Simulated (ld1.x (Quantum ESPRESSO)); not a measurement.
# Pseudopotential generation for Cd: TM, LDA (PW92), part 2 of 2

Do these settings give a usable potential? It is generated, then checked for transferability, scattering, ghosts and hardness.

ld1.x (Quantum ESPRESSO) 7.5; LDA (PW92), scalar-relativistic. The steps go on from the part before.

**3. Testing the new file in other configurations**

Cd.test.in reads:

```
 &input
   title='Cd', zed=48., rel=1, dft='PW', iswitch=2,
   config='[Kr] 4d10 5s2 5p0'
 /
 &test
   file_pseudo='Cd.UPF', nconf=10,
   configts(1)='4s2 4p6 4d10 5s2 5p0',
   configts(2)='4s2 4p6 4d10 5s1 5p0',
   configts(3)='4s2 4p6 4d10 5s0 5p0',
   configts(4)='4s2 4p6 4d9 5s0 5p0',
   configts(5)='4s2 4p6 4d10 5s1 5p1',
   configts(6)='4s2 4p6 4d8 5s0 5p0',
   configts(7)='4s1 4p6 4d10 5s2 5p0',
   configts(8)='4s2 4p6 4d10 5s0 5p2',
   configts(9)='4s2 4p6 4d10 5s1 5p0', lsdts(9)=1,
   configts(10)='4s2 4p6 4d9 5s0 5p0', lsdts(10)=1
 /
```

On the command line:

```sh
$ ld1.x < Cd.test.in > Cd.test.out
```

Cd.test.out, the pseudopotential blocks:

```text
     ---------------------- Testing the pseudopotential ----------------------

     Cd
     scalar relativistic calculation

     atomic number is 48.00   valence charge is 20.00
     dft =PW   lsd =0 sic =0 latt =0  beta=0.20 tr2=1.0E-14
     mesh =1239 r(mesh) =  99.86297 xmin = -7.00 dx = 0.01250

     n l     nl             e AE (Ry)        e PS (Ry)    De AE-PS (Ry)
     1 0     4S   1( 2.00)       -7.77944       -7.77965        0.00021
     2 1     4P   1( 6.00)       -4.92359       -4.92360        0.00001
     3 2     4D   1(10.00)       -0.87453       -0.87453        0.00000
     2 0     5S   1( 2.00)       -0.43769       -0.44032        0.00264
     3 1     5P   1( 0.00)       -0.09743       -0.09969        0.00225

     eps = 3.0E-15  iter = 17

     Etot =  -11179.222207 Ry,   -5589.611104 Ha, -152101.066704 eV
     Etotps =  -360.587282 Ry,    -180.293641 Ha,   -4906.039907 eV

     Ekin =     123.282922 Ry,      61.641461 Ha,    1677.349607 eV
     Encl =    -732.480361 Ry,    -366.240180 Ha,   -9965.903006 eV
     Ehrt =     289.726246 Ry,     144.863123 Ha,    3941.926390 eV
     Ecxc =     -58.710229 Ry,     -29.355114 Ha,    -798.793355 eV
     (Ecc =     -23.926065 Ry,     -11.963033 Ha,    -325.530701 eV)
     Epseu=      17.594139 Ry,       8.797070 Ha,     239.380457 eV

     ---------------------- End of pseudopotential test ----------------------

     ---------------------- Testing the pseudopotential ----------------------

     Cd
     scalar relativistic calculation

     atomic number is 48.00   valence charge is 20.00
     dft =PW   lsd =0 sic =0 latt =0  beta=0.20 tr2=1.0E-14
     mesh =1239 r(mesh) =  99.86297 xmin = -7.00 dx = 0.01250

     n l     nl             e AE (Ry)        e PS (Ry)    De AE-PS (Ry)
     1 0     4S   1( 2.00)       -8.43466       -8.44725        0.01258  !
     2 1     4P   1( 6.00)       -5.57972       -5.59177        0.01205  !
     3 2     4D   1(10.00)       -1.52490       -1.53660        0.01170  !
     2 0     5S   1( 1.00)       -0.98867       -1.01126        0.02259  !
     3 1     5P   1( 0.00)       -0.55934       -0.58786        0.02852  !

     eps = 9.4E-15  iter = 12

     Etot =  -11178.515017 Ry,   -5589.257509 Ha, -152091.444898 eV
     Etotps =  -359.867871 Ry,    -179.933935 Ha,   -4896.251816 eV
     dEtot_ae =       0.707190 Ry
     dEtot_ps =       0.719411 Ry,   Delta E=      -0.012222 Ry

     Ekin =     123.379716 Ry,      61.689858 Ha,    1678.666548 eV
     Encl =    -719.247022 Ry,    -359.623511 Ha,   -9785.854264 eV
     Ehrt =     276.813930 Ry,     138.406965 Ha,    3766.245381 eV
     Ecxc =     -58.162956 Ry,     -29.081478 Ha,    -791.347333 eV
     (Ecc =     -23.926065 Ry,     -11.963033 Ha,    -325.530701 eV)
     Epseu=      17.348462 Ry,       8.674231 Ha,     236.037851 eV

     ---------------------- End of pseudopotential test ----------------------

     ---------------------- Testing the pseudopotential ----------------------

     Cd
     scalar relativistic calculation

     atomic number is 48.00   valence charge is 20.00
     dft =PW   lsd =0 sic =0 latt =0  beta=0.20 tr2=1.0E-14
     mesh =1239 r(mesh) =  99.86297 xmin = -7.00 dx = 0.01250

     n l     nl             e AE (Ry)        e PS (Ry)    De AE-PS (Ry)
     1 0     4S   1( 2.00)       -9.17699       -9.20229        0.02530  !
     2 1     4P   1( 6.00)       -6.32260       -6.34686        0.02426  !
     3 2     4D   1(10.00)       -2.25716       -2.28115        0.02399  !
     2 0     5S   1( 0.00)       -1.59135       -1.64615        0.05480  !
     3 1     5P   1( 0.00)       -1.08191       -1.15578        0.07387  !

     eps = 5.5E-15  iter = 10

     Etot =  -11177.227755 Ry,   -5588.613878 Ha, -152073.930805 eV
     Etotps =  -358.543612 Ry,    -179.271806 Ha,   -4878.234358 eV
     dEtot_ae =       1.994452 Ry
     dEtot_ps =       2.043670 Ry,   Delta E=      -0.049218 Ry

     Ekin =     123.365113 Ry,      61.682557 Ha,    1678.467871 eV
     Encl =    -704.252413 Ry,    -352.126207 Ha,   -9581.842218 eV
     Ehrt =     262.912975 Ry,     131.456488 Ha,    3577.113256 eV
     Ecxc =     -57.546816 Ry,     -28.773408 Ha,    -782.964317 eV
     (Ecc =     -23.926065 Ry,     -11.963033 Ha,    -325.530701 eV)
     Epseu=      16.977529 Ry,       8.488765 Ha,     230.991050 eV

     ---------------------- End of pseudopotential test ----------------------

     ---------------------- Testing the pseudopotential ----------------------

     Cd
     scalar relativistic calculation

     atomic number is 48.00   valence charge is 20.00
     dft =PW   lsd =0 sic =0 latt =0  beta=0.20 tr2=1.0E-14
     mesh =1239 r(mesh) =  99.86297 xmin = -7.00 dx = 0.01250

     n l     nl             e AE (Ry)        e PS (Ry)    De AE-PS (Ry)
     1 0     4S   1( 2.00)      -10.39467      -10.41891        0.02424  !
     2 1     4P   1( 6.00)       -7.52294       -7.54700        0.02406  !
     3 2     4D   1( 9.00)       -3.38539       -3.41015        0.02476  !
     2 0     5S   1( 0.00)       -2.39472       -2.46257        0.06785  !
     3 1     5P   1( 0.00)       -1.78761       -1.88060        0.09299  !

     eps = 3.0E-15  iter = 12

     Etot =  -11174.415625 Ry,   -5587.207812 Ha, -152035.669818 eV
     Etotps =  -355.706559 Ry,    -177.853279 Ha,   -4839.634279 eV
     dEtot_ae =       4.806582 Ry
     dEtot_ps =       4.880724 Ry,   Delta E=      -0.074141 Ry

     Ekin =     120.363511 Ry,      60.181755 Ha,    1637.628993 eV
     Encl =    -679.247174 Ry,    -339.623587 Ha,   -9241.628611 eV
     Ehrt =     242.211223 Ry,     121.105612 Ha,    3295.451574 eV
     Ecxc =     -56.272079 Ry,     -28.136039 Ha,    -765.620636 eV
     (Ecc =     -23.926065 Ry,     -11.963033 Ha,    -325.530701 eV)
     Epseu=      17.237961 Ry,       8.618980 Ha,     234.534401 eV

     ---------------------- End of pseudopotential test ----------------------

     ---------------------- Testing the pseudopotential ----------------------

     Cd
     scalar relativistic calculation

     atomic number is 48.00   valence charge is 20.00
     dft =PW   lsd =0 sic =0 latt =0  beta=0.20 tr2=1.0E-14
     mesh =1239 r(mesh) =  99.86297 xmin = -7.00 dx = 0.01250

     n l     nl             e AE (Ry)        e PS (Ry)    De AE-PS (Ry)
     1 0     4S   1( 2.00)       -7.92211       -7.91639       -0.00572  !
     2 1     4P   1( 6.00)       -5.06661       -5.06063       -0.00598  !
     3 2     4D   1(10.00)       -1.01338       -1.00773       -0.00565  !
     2 0     5S   1( 1.00)       -0.53047       -0.52952       -0.00096
     3 1     5P   1( 1.00)       -0.16577       -0.16184       -0.00393

     eps = 3.1E-15  iter = 14

     Etot =  -11178.870254 Ry,   -5589.435127 Ha, -152096.278134 eV
     Etotps =  -360.233089 Ry,    -180.116545 Ha,   -4901.220862 eV
     dEtot_ae =       0.351953 Ry
     dEtot_ps =       0.354193 Ry,   Delta E=      -0.002240 Ry

     Ekin =     123.609804 Ry,      61.804902 Ha,    1681.797065 eV
     Encl =    -729.799093 Ry,    -364.899547 Ha,   -9929.422504 eV
     Ehrt =     287.097593 Ry,     143.548797 Ha,    3906.161752 eV
     Ecxc =     -58.551623 Ry,     -29.275812 Ha,    -796.635417 eV
     (Ecc =     -23.926065 Ry,     -11.963033 Ha,    -325.530701 eV)
     Epseu=      17.410230 Ry,       8.705115 Ha,     236.878242 eV

     ---------------------- End of pseudopotential test ----------------------

     ---------------------- Testing the pseudopotential ----------------------

     Cd
     scalar relativistic calculation

     atomic number is 48.00   valence charge is 20.00
     dft =PW   lsd =0 sic =0 latt =0  beta=0.20 tr2=1.0E-14
     mesh =1239 r(mesh) =  99.86297 xmin = -7.00 dx = 0.01250

     n l     nl             e AE (Ry)        e PS (Ry)    De AE-PS (Ry)
     1 0     4S   1( 2.00)      -11.71799      -11.73914        0.02115  !
     2 1     4P   1( 6.00)       -8.82446       -8.84688        0.02242  !
     3 2     4D   1( 8.00)       -4.61067       -4.63438        0.02371  !
     2 0     5S   1( 0.00)       -3.26763       -3.34740        0.07978  !
     3 1     5P   1( 0.00)       -2.57178       -2.68317        0.11139  !

     eps = 7.1E-15  iter = 11

     Etot =  -11170.425705 Ry,   -5585.212852 Ha, -151981.384194 eV
     Etotps =  -351.691632 Ry,    -175.845816 Ha,   -4785.008423 eV
     dEtot_ae =       8.796502 Ry
     dEtot_ps =       8.895650 Ry,   Delta E=      -0.099148 Ry

     Ekin =     116.479343 Ry,      58.239672 Ha,    1584.782198 eV
     Encl =    -651.863636 Ry,    -325.931818 Ha,   -8869.056593 eV
     Ehrt =     220.977312 Ry,     110.488656 Ha,    3006.549499 eV
     Ecxc =     -54.863228 Ry,     -27.431614 Ha,    -746.452246 eV
     (Ecc =     -23.926065 Ry,     -11.963033 Ha,    -325.530701 eV)
     Epseu=      17.578577 Ry,       8.789288 Ha,     239.168719 eV

     ---------------------- End of pseudopotential test ----------------------

     ---------------------- Testing the pseudopotential ----------------------

     Cd
     scalar relativistic calculation

     atomic number is 48.00   valence charge is 20.00
     dft =PW   lsd =0 sic =0 latt =0  beta=0.20 tr2=1.0E-14
     mesh =1239 r(mesh) =  99.86297 xmin = -7.00 dx = 0.01250

     n l     nl             e AE (Ry)        e PS (Ry)    De AE-PS (Ry)
     1 0     4S   1( 1.00)       -8.93353       -8.93657        0.00304
     2 1     4P   1( 6.00)       -6.04843       -6.05438        0.00595  !
     3 2     4D   1(10.00)       -1.89975       -1.90352        0.00377
     2 0     5S   1( 2.00)       -1.10731       -1.12093        0.01362  !
     3 1     5P   1( 0.00)       -0.63518       -0.65469        0.01950  !

     eps = 3.7E-15  iter = 16

     Etot =  -11170.883642 Ry,   -5585.441821 Ha, -151987.614744 eV
     Etotps =  -352.243419 Ry,    -176.121709 Ha,   -4792.515861 eV
     dEtot_ae =       8.338565 Ry
     dEtot_ps =       8.343863 Ry,   Delta E=      -0.005298 Ry

     Ekin =     127.803701 Ry,      63.901851 Ha,    1738.857939 eV
     Encl =    -707.513266 Ry,    -353.756633 Ha,   -9626.208379 eV
     Ehrt =     269.229546 Ry,     134.614773 Ha,    3663.054585 eV
     Ecxc =     -57.371320 Ry,     -28.685660 Ha,    -780.576568 eV
     (Ecc =     -23.926065 Ry,     -11.963033 Ha,    -325.530701 eV)
     Epseu=      15.607919 Ry,       7.803960 Ha,     212.356561 eV

     ---------------------- End of pseudopotential test ----------------------

     ---------------------- Testing the pseudopotential ----------------------

     Cd
     scalar relativistic calculation

     atomic number is 48.00   valence charge is 20.00
     dft =PW   lsd =0 sic =0 latt =0  beta=0.20 tr2=1.0E-14
     mesh =1239 r(mesh) =  99.86297 xmin = -7.00 dx = 0.01250

     n l     nl             e AE (Ry)        e PS (Ry)    De AE-PS (Ry)
     1 0     4S   1( 2.00)       -8.04329       -8.03261       -0.01068  !
     2 1     4P   1( 6.00)       -5.18797       -5.17702       -0.01094  !
     3 2     4D   1(10.00)       -1.13022       -1.12004       -0.01018  !
     2 0     5S   1( 0.00)       -0.60429       -0.60091       -0.00338
     3 1     5P   1( 2.00)       -0.21632       -0.20951       -0.00681  !

     eps = 8.3E-15  iter = 13

     Etot =  -11178.493681 Ry,   -5589.246840 Ha, -152091.154595 eV
     Etotps =  -359.853225 Ry,    -179.926613 Ha,   -4896.052552 eV
     dEtot_ae =       0.728527 Ry
     dEtot_ps =       0.734057 Ry,   Delta E=      -0.005530 Ry

     Ekin =     123.976023 Ry,      61.988012 Ha,    1686.779728 eV
     Encl =    -727.522689 Ry,    -363.761345 Ha,   -9898.450452 eV
     Ehrt =     284.906262 Ry,     142.453131 Ha,    3876.347171 eV
     Ecxc =     -58.424317 Ry,     -29.212158 Ha,    -794.903324 eV
     (Ecc =     -23.926065 Ry,     -11.963033 Ha,    -325.530701 eV)
     Epseu=      17.211495 Ry,       8.605748 Ha,     234.174325 eV

     ---------------------- End of pseudopotential test ----------------------

     ---------------------- Testing the pseudopotential ----------------------

     Cd
     scalar relativistic calculation

     atomic number is 48.00   valence charge is 20.00
     dft =PW   lsd =1 sic =0 latt =0  beta=0.20 tr2=1.0E-14
     mesh =1239 r(mesh) =  99.86297 xmin = -7.00 dx = 0.01250

     n l     nl             e AE (Ry)        e PS (Ry)    De AE-PS (Ry)
     1 0     4S   1( 1.00)       -8.43358       -8.44726        0.01368  !
     2 1     4P   1( 3.00)       -5.57950       -5.59252        0.01302  !
     3 2     4D   1( 5.00)       -1.53062       -1.54207        0.01145  !
     2 0     5S   1( 1.00)       -1.01441       -1.03087        0.01645  !
     3 1     5P   1( 0.00)       -0.58205       -0.60434        0.02228  !
     1 0     4S   2( 1.00)       -8.43082       -8.44383        0.01300  !
     2 1     4P   2( 3.00)       -5.57513       -5.58764        0.01251  !
     3 2     4D   2( 5.00)       -1.51420       -1.52770        0.01350  !
     2 0     5S   2( 0.00)       -0.95378       -0.98749        0.03371  !
     3 1     5P   2( 0.00)       -0.52721       -0.56795        0.04074  !

     eps = 2.7E-15  iter = 17

     Etot =  -11178.529981 Ry,   -5589.264990 Ha, -152091.648486 eV
     Etotps =  -359.878674 Ry,    -179.939337 Ha,   -4896.398804 eV
     dEtot_ae =       0.692226 Ry
     dEtot_ps =       0.708608 Ry,   Delta E=      -0.016382 Ry

     Ekin =     123.388606 Ry,      61.694303 Ha,    1678.787503 eV
     Encl =    -719.282780 Ry,    -359.641390 Ha,   -9786.340768 eV
     Ehrt =     276.843695 Ry,     138.421847 Ha,    3766.650353 eV
     Ecxc =     -58.176429 Ry,     -29.088214 Ha,    -791.530637 eV
     (Ecc =     -23.926065 Ry,     -11.963033 Ha,    -325.530701 eV)
     Epseu=      17.348234 Ry,       8.674117 Ha,     236.034746 eV

     ---------------------- End of pseudopotential test ----------------------

     ---------------------- Testing the pseudopotential ----------------------

     Cd
     scalar relativistic calculation

     atomic number is 48.00   valence charge is 20.00
     dft =PW   lsd =1 sic =0 latt =0  beta=0.20 tr2=1.0E-14
     mesh =1239 r(mesh) =  99.86297 xmin = -7.00 dx = 0.01250

     n l     nl             e AE (Ry)        e PS (Ry)    De AE-PS (Ry)
     1 0     4S   1( 1.00)      -10.42186      -10.44755        0.02568  !
     2 1     4P   1( 3.00)       -7.55041       -7.57499        0.02458  !
     3 2     4D   1( 5.00)       -3.41122       -3.43627        0.02505  !
     2 0     5S   1( 0.00)       -2.40618       -2.47206        0.06588  !
     3 1     5P   1( 0.00)       -1.79575       -1.88690        0.09115  !
     1 0     4S   2( 1.00)      -10.36524      -10.38779        0.02255  !
     2 1     4P   2( 3.00)       -7.49326       -7.51659        0.02334  !
     3 2     4D   2( 4.00)       -3.35756       -3.38194        0.02438  !
     2 0     5S   2( 0.00)       -2.38234       -2.45240        0.07006  !
     3 1     5P   2( 0.00)       -1.77880       -1.87385        0.09505  !

     eps = 4.9E-15  iter = 12

     Etot =  -11174.429032 Ry,   -5587.214516 Ha, -152035.852241 eV
     Etotps =  -355.720143 Ry,    -177.860071 Ha,   -4839.819097 eV
     dEtot_ae =       4.793175 Ry
     dEtot_ps =       4.867140 Ry,   Delta E=      -0.073965 Ry

     Ekin =     120.372643 Ry,      60.186322 Ha,    1637.753247 eV
     Encl =    -679.266401 Ry,    -339.633201 Ha,   -9241.890207 eV
     Ehrt =     242.223093 Ry,     121.111547 Ha,    3295.613077 eV
     Ecxc =     -56.287244 Ry,     -28.143622 Ha,    -765.826975 eV
     (Ecc =     -23.926065 Ry,     -11.963033 Ha,    -325.530701 eV)
     Epseu=      17.237766 Ry,       8.618883 Ha,     234.531761 eV

     ---------------------- End of pseudopotential test ----------------------
```

The tests as a table, with energies relative to 4s2 4p6 4d10 5s2 5p0. Spin-polarised rows fill open shells by Hund's rule and count from the unpolarised reference.

```tsv
valence configuration	charge	ΔE all-electron (eV)	error AE − PS (meV)
4s2 4p6 4d10 5s1 5p0	+1	9.622	-166
4s2 4p6 4d10 5s0 5p0	+2	27.136	-670
4s2 4p6 4d9 5s0 5p0	+3	65.397	-1009
4s2 4p6 4d10 5s1 5p1	0	4.789	-30
4s2 4p6 4d8 5s0 5p0	+4	119.683	-1349
4s1 4p6 4d10 5s2 5p0	+1	113.452	-72
4s2 4p6 4d10 5s0 5p2	0	9.912	-75
4s2 4p6 4d10 5s1 5p0 (spin-polarised)	+1	9.418	-223
4s2 4p6 4d9 5s0 5p0 (spin-polarised)	+3	65.214	-1006
```

**4. Logarithmic derivatives**

Taken from the files of the generation run. The phase is arctan(r·u′/u) with u = r·R, unwrapped, with energies in Ry. A pole is an energy at which the radial function vanishes at the test radius. The pseudo phase is shifted by a multiple of π to meet the all-electron one at the reference energy. Levels narrower than the energy grid can be missing from the poles. The last column is the largest difference on the grid between −1 and +1 Ry.

| channel | radius (bohr) | reference (Ry) | poles AE | poles PS | window around the reference with phases within 0.05 rad (Ry) | largest difference near zero (rad) |
| --- | --- | --- | --- | --- | --- | --- |
| s | 1.54 | -7.78 | -7.04 | -7.04 | below 2.6 | 0.009 |
| p | 1.54 | -4.92 | -3.77 | -3.78 | below 3.1 | 0.010 |
| d | 1.54 | -0.87 | 1.38 | 1.38 | the whole range | 0.000 |

Phases (rad) along the scan:

```
E (Ry)    p AE    p PS    d AE    d PS
-10.00   1.304   1.304   1.353   1.353
 -9.52   1.289   1.289   1.347   1.346
 -9.04   1.271   1.270   1.339   1.339
 -8.56   1.247   1.246   1.331   1.331
 -8.08   1.215   1.215   1.322   1.322
 -7.60   1.171   1.170   1.312   1.312
 -7.12   1.101   1.100   1.301   1.301
 -6.64   0.978   0.976   1.288   1.287
 -6.16   0.702   0.699   1.272   1.272
 -5.68  -0.053  -0.056   1.254   1.253
 -5.20  -0.975  -0.975   1.231   1.231
 -4.72  -1.338  -1.338   1.203   1.202
 -4.24  -1.490  -1.490   1.166   1.166
 -3.76  -1.573  -1.573   1.117   1.116
 -3.28  -1.627  -1.627   1.045   1.045
 -2.80  -1.666  -1.667   0.933   0.933
 -2.32  -1.698  -1.699   0.738   0.738
 -1.84  -1.725  -1.727   0.357   0.356
 -1.36  -1.750  -1.753  -0.301  -0.301
 -0.88  -1.773  -1.777  -0.888  -0.888
 -0.40  -1.797  -1.802  -1.201  -1.201
  0.08  -1.822  -1.829  -1.366  -1.367
  0.56  -1.849  -1.858  -1.466  -1.467
  1.04  -1.879  -1.890  -1.534  -1.534
  1.52  -1.912  -1.928  -1.584  -1.585
  2.00  -1.952  -1.974  -1.624  -1.625
  2.48  -2.000  -2.030  -1.658  -1.659
  2.96  -2.059  -2.103  -1.689  -1.690
  3.44  -2.135  -2.200  -1.717  -1.719
  3.92  -2.236  -2.337  -1.746  -1.747
  4.40  -2.375  -2.534  -1.774  -1.776
  4.88  -2.569  -2.816  -1.805  -1.807
```

**5. Plane-wave convergence, by spherical Bessel functions**

This step uses the generator's waves and projectors in a separate script. Basis: spherical Bessel functions vanishing at 20 bohr, q² up to the cutoff; potential fixed at the reference.

All-electron valence levels (Ry): 4s -7.7794, 5s -0.4377, 4p -4.9236, 5p -0.0974, 4d -0.8745. The lowest levels of each channel (Ry) by cutoff; the last column sums, over occupied levels, occupation times the distance from the level at 400 Ry. A positive value at high cutoff is not a bound level.

```
cutoff (Ry)     s #1     s #2     p #1     p #2     d #1    f #1  Σ f·Δε (mRy)
          8  -6.4740  -0.3231  -2.5839  -0.0217   0.0580  0.1142       26207.9
         15  -6.5836  -0.3544  -4.2217  -0.0665  -0.0264  0.1142       15255.8
         25  -6.8824  -0.3669  -4.8400  -0.0933  -0.3840  0.1142        7347.2
         40  -7.4889  -0.4122  -4.9182  -0.0995  -0.7471  0.1142        1943.3
         55  -7.6957  -0.4313  -4.9198  -0.0997  -0.8479  0.1142         474.1
         90  -7.7294  -0.4347  -4.9234  -0.0997  -0.8742  0.1142         114.8
        120  -7.7571  -0.4378  -4.9235  -0.0997  -0.8744  0.1142          51.1
        160  -7.7765  -0.4400  -4.9235  -0.0997  -0.8745  0.1142           7.0
        180  -7.7774  -0.4401  -4.9235  -0.0997  -0.8745  0.1142           4.8
        260  -7.7789  -0.4402  -4.9235  -0.0997  -0.8745  0.1142           1.4
        300  -7.7794  -0.4403  -4.9235  -0.0997  -0.8745  0.1142           0.2
        400  -7.7795  -0.4403  -4.9235  -0.0997  -0.8745  0.1142           0.0
```

The sum stays within 10 mRy from 160 Ry and within 1 mRy from 300 Ry. The sum leaves out empty levels, which can need more. Ghost test: no level below the all-electron spectrum of its channel (s, p, d, f tested).

**6. Results**

The summary covers parts 1 to 2.

```
                                                quantity                               value
               cutoffs for 10 and 1 mRy, occupied levels                   160 Ry and 300 Ry
                                            bound ghosts                          none found
                       largest miss of a reference level                         36 meV (5s)
         largest test error (AE − PS), unpolarised tests  -1349 meV, for 4s2 4p6 4d8 5s0 5p0
largest phase difference near zero energy, channels read                           0.010 rad
```

In words: Already in the reference configuration the 5s level is off by 36 meV; it has no partial wave or projector of its own. By total energies transferability is poor: the largest error is 1349 meV on 119.7 eV, for 4s2 4p6 4d8 5s0 5p0. That test lies far up in energy; among those under 40 eV, nearer to bonding, the largest error is 670 meV. By its cutoff, 160 Ry for the looser tolerance, it is very hard. The slowest occupied level is 4s: taken alone it needs 260 Ry to come within 1 mRy, against 140 Ry for 5s. The Bessel-basis test finds no level below the valence levels. Near zero energy the phases of the channels with partial waves agree within 0.010 rad. These are tests on the free atom; a crystal test is still owed.

Timing: the calculation behind this took 1.5 s (wall time) on one thread of Arm Neoverse V2. The machine was shared with other jobs.
